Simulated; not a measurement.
# Li2FeS2: the cost of one run

Computed with an electronic-structure code (DFT PBE, scalar-relativistic, plane waves, PAW, unless a step's input says otherwise).

1 further run of the same task is left out (it didn't finish).

**1. The structure to begin with**

Symmetry: P-3m1, No. 164, trigonal system. The conventional cell has a = 3.806 Å, b = 3.806 Å, c = 6.085 Å, α = 90.00°, β = 90.00°, γ = 120.00°. Around Li (site symmetry 3m) lie 4 S at 2.35 to 2.54 Å. Around Fe (site symmetry -3m) lie 6 S at 2.59 Å. S (site symmetry 3m) is surrounded by 4 Li at 2.35 to 2.54 Å and 3 Fe at 2.59 Å.

As a file:

```cif
data_structure
_symmetry_space_group_name_H-M 'P-3m1'
_symmetry_Int_Tables_number 164
_cell_length_a 3.8056
_cell_length_b 3.8056
_cell_length_c 6.0849
_cell_angle_alpha 90.000
_cell_angle_beta 90.000
_cell_angle_gamma 120.000
_cell_volume 76.32
loop_
_atom_site_label
_atom_site_type_symbol
_atom_site_symmetry_multiplicity
_atom_site_Wyckoff_symbol
_atom_site_fract_x
_atom_site_fract_y
_atom_site_fract_z
_atom_site_occupancy
Li1 Li 2 d 0.33333 0.66667 0.35916 1
Fe1 Fe 1 a 0.00000 0.00000 0.00000 1
S1 S 2 d 0.33333 0.66667 0.77593 1
```

This is candidate A: structure listed in a database for this formula (P-3m1, No. 164).

(A quick probe on a coarse mesh, which set the mesh and smearing, is not shown.)

**3. The relaxation (candidate A)**

The input, input.yaml:

```yaml
crystal:
  lattice:
    - [3.8055859341, 0.0, 0.0]
    - [-1.902792967, 3.2957340952, 0.0]
    - [0.0, 0.0, 6.084922]
  atoms:
    - { symbol: Li, position: [0.33333333, 0.66666667, 0.359162] }
    - { symbol: Li, position: [0.66666667, 0.33333333, 0.640838] }
    - { symbol: Fe, position: [0.0, 0.0, 0.0], spin: 3.77 }
    - { symbol: S, position: [0.33333333, 0.66666667, 0.775927], spin: 0.16 }
    - { symbol: S, position: [0.66666667, 0.33333333, 0.224073], spin: 0.16 }
basis:
  ecutwfc: 420
kpoints:
  mp_grid: { grid: [12, 12, 6] }
hamiltonian:
  xc: pbe
scf:
  occupations: { method: gaussian, width: 0.1 }
output:
  forces: true
  stress: true
  eigenvalues: true
  populations: true
magnetization:
  spin_polarized: true
relax:
  adjacent_minimum: "off"
  f_tol: 0.01
  max_steps: 80
  cell: { stress_tol: 0.05 }
```

Started as:

```bash
> dft run input.yaml --threads 1 --pin off --max-ram 2560MiB --backend cpu --events-out ev --progress --plain --runs-dir out
```

What time and memory should one allow on 1 thread of Arm Neoverse V2, shared host?

About 1.8 min, with a peak of 0.57 GiB.
